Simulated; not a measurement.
# C3N4: a trial structure relaxed, part 3 of 3

Where does this trial cell of C3N4 go when cell and atoms are let free?

DFT PBE, scalar-relativistic, plane waves, PAW.

### Step 6. Full relaxation

The end of the coarse run is made exact in the group found at a tolerance of 0.06 Å and reduced to its primitive cell.

File input.yaml:

```yaml
crystal:
  lattice:
    - [4.4413089042, 0.0, 0.0]
    - [0.0, 4.4413089042, 0.0]
    - [0.0, 0.0, 4.4413089042]
  atoms:
    - { symbol: C, position: [0.25, 0.0, 0.5] }
    - { symbol: C, position: [0.5, 0.75, 0.0] }
    - { symbol: C, position: [0.75, 0.0, 0.5] }
    - { symbol: C, position: [0.5, 0.25, 0.0] }
    - { symbol: C, position: [0.0, 0.5, 0.75] }
    - { symbol: C, position: [0.0, 0.5, 0.25] }
    - { symbol: "N", position: [0.25, 0.25, 0.25] }
    - { symbol: "N", position: [0.25, 0.75, 0.75] }
    - { symbol: "N", position: [0.75, 0.75, 0.25] }
    - { symbol: "N", position: [0.75, 0.25, 0.75] }
    - { symbol: "N", position: [0.75, 0.75, 0.75] }
    - { symbol: "N", position: [0.75, 0.25, 0.25] }
    - { symbol: "N", position: [0.25, 0.25, 0.75] }
    - { symbol: "N", position: [0.25, 0.75, 0.25] }
basis:
  ecutwfc: 420
kpoints:
  mp_grid: { grid: [8, 8, 8] }
hamiltonian:
  xc: pbe
scf:
  occupations: { method: gaussian, width: 0.1 }
output:
  forces: true
  stress: true
  eigenvalues: true
  write_density: true
  write_potential: true
  elf: true
  volumetric_format: npy
relax:
  adjacent_minimum: "off"
  f_tol: 0.01
  max_steps: 80
  cell: { stress_tol: 0.05 }
```

On the command line:

```sh
dft run input.yaml --threads 1 --pin off --max-ram 2560MiB --backend cpu --events-out ev --progress --plain --runs-dir out
```

Output:

```text
Warning: RAYON_NUM_THREADS=1 ignored (pool sized by the plan → 1); use --threads N
Engine: dft, aarch64-unknown-linux-gnu
Pseudopotentials: kind: paw
Pseudopotential: C, paw, valence charge 4, recommended cutoff 420 eV (normal), C.paw
Pseudopotential: N, paw, valence charge 5, recommended cutoff 420 eV (normal), N.paw
Functional definition: PBE
  parameter kappa = 0.804
  parameter beta = 0.06672455060314922
  exchange = pbe_x(kappa = kappa, mu = beta*pi^2/3)
  correlation = pbe_c(beta = beta)
Crystal: 14 atoms, lattice volume = 87.606 Å³
Basis set: ecut = 420 eV, 1743 PW (Γ), exchange–correlation on 60×60×60 points (8 copies of the dense FFT grid, shifted against one another)
Bands: 46, of which v1, the nominal top of the filled ones, is band 32 counted from 1 (31 counted from 0)
Symmetry: 48 space group operations
Space group: Pm-3n (ITA 223), of the structure as read, at distance tolerance 4.4e-5 Å
k-points: 35 of 512
Non-local potential: C, projectors of the file, l = 0: 2, l = 1: 2, l = 2: 1
Non-local potential: N, projectors of the file, l = 0: 2, l = 1: 2, l = 2: 1
PAW form: soft (Blöchl's): semilocal exchange-correlation on the pseudo side does not see the compensation charge
PAW one-centre angular grid: C, 110 points (default); XC on 64 Gauss nodes
PAW one-centre angular grid: N, 110 points (default); XC on 64 Gauss nodes
Initial density: superposition of atomic densities (neutral atoms: chi_scale 0, normalization atom), corrected by the library's trained network
Initial wavefunctions: pseudopotential atomic-orbital guess
Functional: x = pbe(κ = 0.804, μ = 0.2195149727645171), c = pbe(β = 0.06672455060314922)
SCF iter   1: F=—  HF=-4542.889752 eV  |F-HF|=—  |Δ(HF+E_count)|=         —  Δρ=2.34e-2  dr2=1.80e-1  ethr=1.77e-3  ⟨swp⟩=6.2  Hψ=6345  notcnv=0  defer=87
preconditioner: auto → Kerker (q_TF=auto, 2.589 Å⁻¹)  [metal: Δε(μ)=0.013 eV  Ē_g=13.922 eV  σ=0.100 eV  W_gap=0.07  n_scr=26 (ndim 8)  ℏωp=31.7 eV  f_vac=0.001  D(μ)=5.71/eV (n_scr^D=56)]
SCF iter   2: F=—  HF=-4542.862054 eV  |F-HF|=—  |Δ(HF+E_count)|=   2.77e-2  Δρ=1.22e-2  dr2=5.84e-2  ethr=2.82e-4  ⟨swp⟩=1.0  Hψ=1890  notcnv=0  defer=89
SCF iter   3: F=—  HF=-4542.849274 eV  |F-HF|=—  |Δ(HF+E_count)|=   1.28e-2  Δρ=1.64e-3  dr2=1.77e-3  ethr=9.12e-5  ⟨swp⟩=2.2  Hψ=2462  notcnv=0  defer=89
SCF iter   4: F=—  HF=-4542.849475 eV  |F-HF|=—  |Δ(HF+E_count)|=   2.00e-4  Δρ=4.67e-4  dr2=2.67e-4  ethr=2.77e-6  ⟨swp⟩=1.0  Hψ=1346  notcnv=0  defer=89
SCF iter   5: F=—  HF=-4542.849519 eV  |F-HF|=—  |Δ(HF+E_count)|=   4.47e-5  Δρ=1.41e-4  dr2=1.78e-5  ethr=4.18e-7  ⟨swp⟩=2.8  Hψ=2480  notcnv=0  defer=89
SCF iter   6: F=—  HF=-4542.849951 eV  |F-HF|=—  |Δ(HF+E_count)|=   4.31e-4  Δρ=3.90e-5  dr2=5.73e-7  ethr=2.78e-8  ⟨swp⟩=2.0  Hψ=2461  notcnv=0  defer=89
SCF iter   7: F=-4542.849951 eV  HF=-4542.849951 eV  |F-HF|=3.39e-8  |Δ(HF+E_count)|=   5.65e-7  Δρ=6.88e-6  dr2=2.70e-8  ethr=1.56e-10  ⟨swp⟩=18.4  Hψ=11743  notcnv=0
SCF 1 converged in 7 iterations: F = -4542.849951 eV  dr2 = 2.70e-8
relax step   1: F+E_penalty+E_count = -4542.84995115 eV  Δ(F+E_penalty+E_count) = +0.000e0 eV  max|allowed force component| = 1.304e-17 eV/Å  Δτ_max = 0.0000 Å  P = +0.176 GPa  Ω = 87.606 Å³  (7 SCF iters, dr2 threshold 1.00e-7 eV, accepted)
Crystal: 14 atoms, lattice volume = 87.632 Å³
Initial density: handed on by an earlier stage of this run
Initial wavefunctions: those handed on with the density
iter 1 solved again at ethr=3.86e-9 eV; its pass at ethr=3.10e-3 eV (dr2=2.47e-6 eV) is discarded
SCF iter   1: F=—  HF=-4542.849359 eV  |F-HF|=—  |Δ(HF+E_count)|=         —  Δρ=5.98e-5  dr2=2.34e-6  ethr=3.86e-9  ⟨swp⟩=2.0  Hψ=5371  notcnv=0
preconditioner: auto → Kerker (q_TF=auto, 2.589 Å⁻¹)  [metal: Δε(μ)=0.009 eV  Ē_g=13.899 eV  σ=0.100 eV  W_gap=0.05  n_scr=26 (ndim 8)  ℏωp=31.7 eV  f_vac=0.000  D(μ)=5.48/eV (n_scr^D=56)]
SCF iter   2: F=—  HF=-4542.849776 eV  |F-HF|=—  |Δ(HF+E_count)|=   4.18e-4  Δρ=3.37e-5  dr2=8.68e-7  ethr=3.65e-9  ⟨swp⟩=2.0  Hψ=2727  notcnv=0
iter 3 did not close the SCF: its close was put off for the readings that it lacked (scf_convergence_deferred on its scf_iter line)
SCF iter   3: F=-4542.849776 eV  HF=-4542.849776 eV  |F-HF|=3.56e-9  |Δ(HF+E_count)|=   2.70e-7  Δρ=5.96e-6  dr2=3.03e-8  ethr=1.36e-9  ⟨swp⟩=2.4  Hψ=2748  notcnv=0
iter 4 did not close the SCF: its close was put off for the readings that it lacked (scf_convergence_deferred on its scf_iter line)
SCF iter   4: F=-4542.849776 eV  HF=-4542.849776 eV  |F-HF|=4.66e-10  |Δ(HF+E_count)|=   4.57e-9  Δρ=2.10e-6  dr2=4.13e-9  ethr=4.74e-11  ⟨swp⟩=2.6  Hψ=2623  notcnv=0
iter 5 did not close the SCF: its close was put off for the readings that it lacked (scf_convergence_deferred on its scf_iter line)
SCF iter   5: F=-4542.849776 eV  HF=-4542.849776 eV  |F-HF|=3.94e-10  |Δ(HF+E_count)|=  7.29e-10  Δρ=7.42e-7  dr2=6.04e-10  ethr=6.46e-12  ⟨swp⟩=2.5  Hψ=2712  notcnv=0
SCF iter   6: F=-4542.849776 eV  HF=-4542.849776 eV  |F-HF|=3.64e-11  |Δ(HF+E_count)|=  4.52e-10  Δρ=1.82e-7  dr2=2.81e-11  ethr=1.00e-12  ⟨swp⟩=4.9  Hψ=7564  notcnv=0
SCF 2 converged in 6 iterations: F = -4542.849776 eV  dr2 = 2.81e-11
relax step   2: F+E_penalty+E_count = -4542.84977620 eV  Δ(F+E_penalty+E_count) = +1.749e-4 eV  max|allowed force component| = 4.822e-17 eV/Å  Δτ_max = 0.0000 Å  P = +0.077 GPa  Ω = 87.632 Å³  energy of the carried Pulay correction = -1.959e-4 eV  (6 SCF iters, accepted)
Crystal: 14 atoms, lattice volume = 87.653 Å³
iter 1 solved again at ethr=2.50e-9 eV; its pass at ethr=3.10e-3 eV (dr2=1.60e-6 eV) is discarded
SCF iter   1: F=—  HF=-4542.849208 eV  |F-HF|=—  |Δ(HF+E_count)|=         —  Δρ=4.73e-5  dr2=1.52e-6  ethr=2.50e-9  ⟨swp⟩=2.1  Hψ=5390  notcnv=0
preconditioner: auto → Kerker (q_TF=auto, 2.589 Å⁻¹)  [metal: Δε(μ)=0.009 eV  Ē_g=13.896 eV  σ=0.100 eV  W_gap=0.05  n_scr=26 (ndim 8)  ℏωp=31.7 eV  f_vac=0.000  D(μ)=5.48/eV (n_scr^D=56)]
SCF iter   2: F=—  HF=-4542.849629 eV  |F-HF|=—  |Δ(HF+E_count)|=   4.20e-4  Δρ=2.69e-5  dr2=5.86e-7  ethr=2.37e-9  ⟨swp⟩=2.0  Hψ=2729  notcnv=0
SCF iter   3: F=—  HF=-4542.849628 eV  |F-HF|=—  |Δ(HF+E_count)|=   1.84e-7  Δρ=5.40e-6  dr2=2.44e-8  ethr=9.16e-10  ⟨swp⟩=2.5  Hψ=2741  notcnv=0
iter 4 did not close the SCF: its close was put off for the readings that it lacked (scf_convergence_deferred on its scf_iter line)
SCF iter   4: F=-4542.849628 eV  HF=-4542.849628 eV  |F-HF|=1.02e-9  |Δ(HF+E_count)|=   6.47e-9  Δρ=1.91e-6  dr2=3.75e-9  ethr=3.81e-11  ⟨swp⟩=2.9  Hψ=2763  notcnv=0
iter 5 did not close the SCF: its close was put off for the readings that it lacked (scf_convergence_deferred on its scf_iter line)
SCF iter   5: F=-4542.849628 eV  HF=-4542.849628 eV  |F-HF|=3.63e-10  |Δ(HF+E_count)|=   1.18e-9  Δρ=6.68e-7  dr2=5.06e-10  ethr=5.85e-12  ⟨swp⟩=2.5  Hψ=2530  notcnv=0
SCF iter   6: F=-4542.849628 eV  HF=-4542.849628 eV  |F-HF|=2.46e-11  |Δ(HF+E_count)|=  4.28e-10  Δρ=1.66e-7  dr2=2.11e-11  ethr=1.00e-12  ⟨swp⟩=4.9  Hψ=7614  notcnv=0
SCF 3 converged in 6 iterations: F = -4542.849628 eV  dr2 = 2.11e-11
relax step   3: F+E_penalty+E_count = -4542.84962840 eV  Δ(F+E_penalty+E_count) = +1.478e-4 eV  max|allowed force component| = 4.668e-17 eV/Å  Δτ_max = 0.0000 Å  P = -0.000 GPa  Ω = 87.653 Å³  energy of the carried Pulay correction = -3.487e-4 eV  (6 SCF iters, accepted)
Initial wavefunctions: pseudopotential atomic-orbital guess (no wavefunctions were taken with the density)
iter 1 solved again at ethr=5.43e-8 eV; its pass at ethr=3.10e-3 eV (dr2=3.47e-5 eV) is discarded
SCF iter   1: F=—  HF=-4542.849591 eV  |F-HF|=—  |Δ(HF+E_count)|=         —  Δρ=8.72e-6  dr2=1.44e-8  ethr=5.43e-8  ⟨swp⟩=4.1  Hψ=11481  notcnv=0
preconditioner: auto → Kerker (q_TF=auto, 2.589 Å⁻¹)  [metal: Δε(μ)=0.008 eV  Ē_g=13.896 eV  σ=0.100 eV  W_gap=0.05  n_scr=26 (ndim 8)  ℏωp=31.7 eV  f_vac=0.000  D(μ)=5.48/eV (n_scr^D=56)]
SCF iter   2: F=—  HF=-4542.850011 eV  |F-HF|=—  |Δ(HF+E_count)|=   4.20e-4  Δρ=3.58e-6  dr2=3.20e-9  ethr=2.25e-11  ⟨swp⟩=3.0  Hψ=3746  notcnv=0
SCF iter   3: F=—  HF=-4542.850011 eV  |F-HF|=—  |Δ(HF+E_count)|=   2.34e-9  Δρ=2.21e-6  dr2=1.10e-9  ethr=5.00e-12  ⟨swp⟩=1.0  Hψ=1610  notcnv=0
iter 4 did not close the SCF: its close was put off for the readings that it lacked (scf_convergence_deferred on its scf_iter line)
SCF iter   4: F=-4542.850011 eV  HF=-4542.850011 eV  |F-HF|=5.46e-12  |Δ(HF+E_count)|=   1.59e-9  Δρ=1.60e-7  dr2=9.88e-12  ethr=1.72e-12  ⟨swp⟩=2.0  Hψ=2689  notcnv=0
iter 5 did not close the SCF: its close was put off for the readings that it lacked (scf_convergence_deferred on its scf_iter line)
SCF iter   5: F=-4542.850011 eV  HF=-4542.850011 eV  |F-HF|=1.82e-12  |Δ(HF+E_count)|=  1.82e-12  Δρ=6.55e-8  dr2=1.44e-12  ethr=1.00e-12  ⟨swp⟩=1.0  Hψ=1610  notcnv=0
iter 6 did not close the SCF: its close was put off for the readings that it lacked (scf_convergence_deferred on its scf_iter line)
SCF iter   6: F=-4542.850011 eV  HF=-4542.850011 eV  |F-HF|=9.09e-13  |Δ(HF+E_count)|=  3.64e-12  Δρ=2.68e-8  dr2=2.65e-13  ethr=1.00e-12  ⟨swp⟩=1.0  Hψ=1610  notcnv=0
iter 7 did not close the SCF: its close was put off for the readings that it lacked (scf_convergence_deferred on its scf_iter line)
SCF iter   7: F=-4542.850011 eV  HF=-4542.850011 eV  |F-HF|=0.00e0  |Δ(HF+E_count)|=  9.09e-13  Δρ=6.02e-9  dr2=1.89e-14  ethr=1.00e-12  ⟨swp⟩=1.0  Hψ=1610  notcnv=0
SCF iter   8: F=-4542.850011 eV  HF=-4542.850011 eV  |F-HF|=9.09e-13  |Δ(HF+E_count)|=  1.82e-12  Δρ=1.63e-9  dr2=8.70e-16  ethr=1.00e-12  ⟨swp⟩=4.4  Hψ=5048  notcnv=0
SCF 4 converged in 8 iterations: F = -4542.850011 eV  dr2 = 8.70e-16
relax step   4: F+E_penalty+E_count = -4542.85001139 eV  Δ(F+E_penalty+E_count) = -3.830e-4 eV  max|allowed force component| = 4.997e-17 eV/Å  Δτ_max = 0.0000 Å  P = +0.006 GPa  Ω = 87.653 Å³  stress off target by 5.75e-3 GPa  SCF on the basis re-selected at this cell (its energy is not comparable with the rows above)  (8 SCF iters)
basis re-selected at this cell: Δ(F+E_penalty+E_count) = -3.830e-4 eV, ΔP = +0.006 GPa vs the last step (what re-selecting the basis moved, of the pressure what is left beyond the Pulay correction that the steps carried, after the strain that the cell walked since its last selection, with what the two solves' SCF thresholds leave and, on support functions, any second-order correction that the steps lacked; it is no measure of the basis error at this ecutwfc). This SCF's stress stands 5.75e-3 GPa from its target on what of the cell is left free (relax.cell.stress_tol is 5.00e-2 GPa) and its largest allowed force component is 5.00e-17 eV/Å (relax.f_tol is 1.00e-2 eV/Å): within both
SCF converged after 8 iterations
Free energy (F): -4542.850011 eV
Harris-Foulkes:  -4542.850011 eV  (|F-HF|=9.09e-13)
Internal energy: -4542.822603 eV  (E = F + TS)
E sigma→0 (E₀):  -4542.836307 eV
Entropy (-TS):   -0.027408 eV (-1.958 meV/atom)
Fermi energy:    11.632695 eV
--- Per-component energies (eV) ---
  E_band       = 158.641555
  E_kinetic    = 1564.255332
  E_local      = -1586.823390  (includes V_loc(G=0)·N_el)
  E_nonlocal   = 524.643320
  E_hartree    = 397.017472
  E_xc         = -757.067915
  E_vxc        = -954.061899  (∫ρ·V_xc dr)
  E_paw        = -1605.467622  (= ΣΔE_a)
  E_vpaw       = -183.407465  (= ΣTr[D̂ρ^β])
  E_aug_tail   = 0.000714  (compensation charges beyond the density's cutoff)
  E_ewald      = -3079.380514
  E_smearing   = -0.027408  (= −TS)
  E_closure    = -0.000000  (closes the sum)
  Σ components = -4542.850011   (vs F -4542.850011, Δ=0.00e0)
--- Forces (eV/Å), atoms counted from 1 ---
  atom   1  C     -0.00000000     0.00000000    -0.00000000
  atom   2  C     -0.00000000     0.00000000    -0.00000000
  atom   3  C      0.00000000    -0.00000000     0.00000000
  atom   4  C      0.00000000    -0.00000000     0.00000000
  atom   5  C      0.00000000     0.00000000     0.00000000
  atom   6  C     -0.00000000    -0.00000000    -0.00000000
  atom   7  N     -0.00000000     0.00000000    -0.00000000
  atom   8  N     -0.00000000     0.00000000     0.00000000
  atom   9  N      0.00000000    -0.00000000     0.00000000
  atom  10  N      0.00000000    -0.00000000    -0.00000000
  atom  11  N      0.00000000    -0.00000000     0.00000000
  atom  12  N      0.00000000    -0.00000000    -0.00000000
  atom  13  N      0.00000000    -0.00000000    -0.00000000
  atom  14  N     -0.00000000     0.00000000     0.00000000
  max |Σ_I F_I| component: 4.51e-17 eV/Å
--- Stress (GPa, compression-positive) ---
        0.005746      -0.000000      -0.000000
       -0.000000       0.005746      -0.000000
       -0.000000      -0.000000       0.005746
  P = ⅓ Tr σ = 0.0057 GPa (0.057 kbar)
--- Band table (eV; the first three rows and the last of 35) ---
  k-point 0: bands = ["-11.3743", "-7.3859", "-7.3859", "-7.3859", "-4.3505", "-4.3505", "-3.6542", "-3.6542", "-3.6542", "-0.7921", "-0.7921", "-0.7921", "0.6235", "2.1341", "2.5527", "2.5527", "2.5527", "2.8323", "2.8323", "2.8323", "5.7415", "5.7415", "9.6875", "9.6875", "9.6875", "10.5066", "10.5066", "10.5066", "11.2518", "11.4644", "12.6814", "12.6814", "12.8050", "12.8050", "12.8050", "14.5628", "15.9761", "15.9761", "15.9761", "16.2161", "16.2161", "16.2161", "18.3311", "18.3311", "21.3437", "21.3437"]
  k-point 1: bands = ["-11.2883", "-7.7602", "-7.3055", "-7.3055", "-4.2738", "-3.9838", "-3.9838", "-3.9504", "-3.5707", "-0.9667", "-0.4901", "-0.4901", "0.1086", "2.2306", "2.3051", "2.7115", "2.7115", "2.7704", "2.7704", "3.4737", "5.9663", "6.0804", "9.2294", "9.7019", "9.7019", "10.2189", "10.2189", "10.4341", "11.2281", "11.5403", "12.4259", "12.5881", "12.6090", "12.6090", "12.8887", "14.4564", "15.4425", "16.1142", "16.1801", "16.1801", "16.3863", "16.3863", "18.1583", "18.8328", "21.2315", "21.2315"]
  k-point 2: bands = ["-11.0316", "-8.5228", "-7.0674", "-7.0674", "-4.6733", "-4.6733", "-4.0485", "-3.3211", "-3.2051", "-1.2914", "-0.7745", "0.0917", "0.0917", "1.4847", "2.4919", "2.4919", "2.8197", "3.2956", "3.2956", "4.7291", "6.3117", "6.9425", "8.3238", "9.1737", "9.1737", "10.0336", "10.0879", "10.0879", "10.7081", "11.9595", "12.1436", "12.1436", "12.1848", "12.4005", "13.0587", "13.9975", "14.2098", "16.0412", "16.4402", "16.4402", "17.0374", "17.0374", "18.1280", "19.4809", "20.9013", "20.9013"]
  k-point 34: bands = ["-7.6622", "-7.6622", "-7.6622", "-7.6622", "-7.6622", "-7.6622", "-6.2753", "-6.2753", "1.9981", "1.9981", "1.9981", "1.9981", "1.9981", "1.9981", "3.4164", "3.4164", "3.4164", "3.4164", "5.6954", "5.6954", "5.6954", "5.6954", "5.6954", "5.6954", "8.7791", "8.7791", "8.7791", "8.7791", "8.7791", "8.7791", "9.5935", "9.5935", "13.3993", "13.3993", "13.3993", "13.3993", "13.3993", "13.3993", "18.5184", "18.5184", "18.5184", "18.5184", "18.5184", "18.5184", "20.6693", "20.6693"]
--- Relaxed structure (3 steps of the walk, 3 accepted, 1 SCFs on fresh bases) ---
  F+E_penalty+E_count = -4542.85001139 eV   max|allowed force component| = 4.997e-17 eV/Å   (the final SCF, on the basis selected at the relaxed cell)
  cell:  # Å, volume = 87.6529 Å³
    - [4.442103777243901, -4.012354050806743e-36, -4.0123540508067405e-36]
    - [-4.012354050806743e-36, 4.442103777243901, -5.015442563508426e-37]
    - [-8.024708101613481e-36, 0.0, 4.442103777243901]
  atoms:
    - { symbol: C, position: [0.25000000000000006, 3.521309818356016e-35, 0.5000000000000001] }
    - { symbol: C, position: [0.5000000000000001, 0.7500000000000001, 2.4682643555536377e-36] }
    - { symbol: C, position: [0.7500000000000001, -3.08492713327284e-35, 0.5000000000000001] }
    - { symbol: C, position: [0.5000000000000001, 0.25000000000000006, 2.468264355553638e-36] }
    - { symbol: C, position: [7.291865939282645e-36, 0.5000000000000001, 0.7500000000000001] }
    - { symbol: C, position: [7.066011684526103e-36, 0.5000000000000001, 0.25000000000000006] }
    - { symbol: N, position: [0.25000000000000006, 0.25000000000000006, 0.25000000000000006] }
    - { symbol: N, position: [0.25000000000000006, 0.7500000000000001, 0.7500000000000001] }
    - { symbol: N, position: [0.7500000000000001, 0.7500000000000001, 0.25000000000000006] }
    - { symbol: N, position: [0.7500000000000001, 0.25000000000000006, 0.7500000000000001] }
    - { symbol: N, position: [0.7500000000000001, 0.7500000000000001, 0.7500000000000001] }
    - { symbol: N, position: [0.7500000000000001, 0.25000000000000006, 0.25000000000000006] }
    - { symbol: N, position: [0.25000000000000006, 0.25000000000000006, 0.7500000000000001] }
    - { symbol: N, position: [0.25000000000000006, 0.7500000000000001, 0.25000000000000006] }
```

Wall time 37 s (1 thread of Arm Neoverse V1, shared host); peak memory 0.4 GiB.

Relaxation path:

| step | energy from step 1 (eV/cell) | largest force component (eV/Å) | pressure (GPa) | volume (Å³) |
| --- | --- | --- | --- | --- |
| 1 | 0.0000 | 0.0000 | 0.18 | 87.61 |
| 2 | 0.0002 | 0.0000 | 0.08 | 87.63 |
| 3 | 0.0003 | 0.0000 | 0.00 | 87.65 |
| 4 | -0.0001 | 0.0000 | 0.01 | 87.65 |

Step 1 is the start. Step 4 repeats the geometry before it on a plane-wave basis chosen anew for that cell, so its energy need not be comparable with the rows above.

|  | before | after | change |
| --- | --- | --- | --- |
| a (Å) | 4.441 | 4.442 | 0.0 % |
| b (Å) | 4.441 | 4.442 | 0.0 % |
| c (Å) | 4.441 | 4.442 | 0.0 % |
| volume (Å³/atom) | 6.26 | 6.26 | +0.1 % |
| shortest distance (Å) | 1.570 | 1.571 | 0.0 % |
| space group (0.01 Å) | Pm-3n | Pm-3n | same |

The run keeps the 48 symmetry operations of the start, so it could not have lowered the symmetry.

Density in a lattice plane of the grid's cell (edges 4.44 and 4.44 Å, at 0.250 of the third edge), which holds C and N.

Ten even steps from ' ' (0.10 e/Å³) to '@' (3.62 e/Å³):
```
          ......::----======----::......        
      ....::--------------------------::....    
    ..::==******++==--::::::--==++******==::..  
  ..::==##%%@@@@##==::......::==##@@@@%%##==::..
  ..::==%%@@@@@@##==::..  ..::==##@@@@@@%%==::..
  ..::==**%%@@@@**==..      ..==**@@@@%%**==::..
    ..::==******==::..      ..::==******==::..  
      ..::::--::::..          ..::::--::::..    
          ........              ........        
                                                
          ........              ........        
      ..::::--::::..          ..::::--::::..    
    ..::==******==::..      ..::==******==::..  
  ..::==**%%@@@@**==..      ..==**@@@@%%**==::..
  ..::==%%@@@@@@##==::..  ..::==##@@@@@@%%==::..
  ..::==##%%@@@@##==::......::==##@@@@%%##==::..
    ..::==******++==--::::::--==++******==::..  
      ....::--------------------------::....    
          ......::----======----::......        
              ..::::--======--::::..            
```
Columns run along the first of these edges and rows up along the second, over one cell in 24 and 20 even steps from the bottom left corner. Atoms in the plane (fractional): C at (0.50, 0.00), N at (0.25, 0.25), N at (0.75, 0.75), N at (0.75, 0.25), N at (0.25, 0.75).

ELF in the same plane.

Values, 12 rows by 12 columns:
```
0.08 0.28 0.57 0.63 0.73 0.66 0.38 0.66 0.73 0.63 0.57 0.28
0.16 0.60 0.76 0.59 0.80 0.72 0.46 0.72 0.80 0.59 0.76 0.60
0.15 0.63 0.59 0.12 0.59 0.61 0.20 0.61 0.59 0.12 0.59 0.63
0.11 0.47 0.68 0.59 0.75 0.54 0.12 0.54 0.75 0.59 0.68 0.47
0.05 0.18 0.46 0.61 0.58 0.28 0.07 0.28 0.58 0.61 0.46 0.18
0.03 0.06 0.14 0.20 0.19 0.09 0.04 0.09 0.19 0.20 0.14 0.06
0.05 0.18 0.46 0.61 0.58 0.28 0.07 0.28 0.58 0.61 0.46 0.18
0.11 0.47 0.68 0.59 0.75 0.54 0.12 0.54 0.75 0.59 0.68 0.47
0.15 0.63 0.59 0.12 0.59 0.61 0.20 0.61 0.59 0.12 0.59 0.63
0.16 0.60 0.76 0.59 0.80 0.72 0.46 0.72 0.80 0.59 0.76 0.60
0.08 0.28 0.57 0.63 0.73 0.66 0.38 0.66 0.73 0.63 0.57 0.28
0.03 0.05 0.09 0.15 0.44 0.33 0.03 0.33 0.44 0.15 0.09 0.05
```
Columns run along the first of these edges and rows up along the second, over one cell in 12 and 12 even steps from the bottom left corner. Atoms in the plane (fractional): C at (0.50, 0.00), N at (0.25, 0.25), N at (0.75, 0.75), N at (0.75, 0.25), N at (0.25, 0.75).

Both are smooth fields of the valence electrons: close to the nuclei they are not physical.

Maxima of ELF outside the ion cores: 0.86 on the N–C line, 0.7 Å from N; 0.82 beside N, off the lines to its neighbours, 0.6 Å from N; 0.79 in the shell around C, 0.6 Å from C.

### Step 7. Results

What follows sums up all 3 parts. Changes of volume or cell count from the first structure of part 1.

```
                                                              quantity                                                                      value
                                symmetry at the end (tolerance 0.05 Å)                                                space group Pm-3n (No. 223)
                                                     conventional cell  a = 4.442 Å, b = 4.442 Å, c = 4.442 Å, α = 90.00°, β = 90.00°, γ = 90.00°
                                                                volume                                                               6.26 Å³/atom
energy over the elements (uncorrected; H, N, O, F and Cl as molecules)                                                              +2.50 eV/atom
                                                       gap on the mesh                                                               none (metal)
```

What this shows: The space group Pm-3n (No. 223) is kept, and the volume per atom grows by 30.9 % from the first guess. The formation energy is positive, so the separate elements lie lower. No finished test with a distortion of lower symmetry is shown, so the end may be a saddle point. A spin-polarised run here lost its starting moments, which speaks against magnetism, though one start doesn't rule it out. Other magnetic orders were not searched.
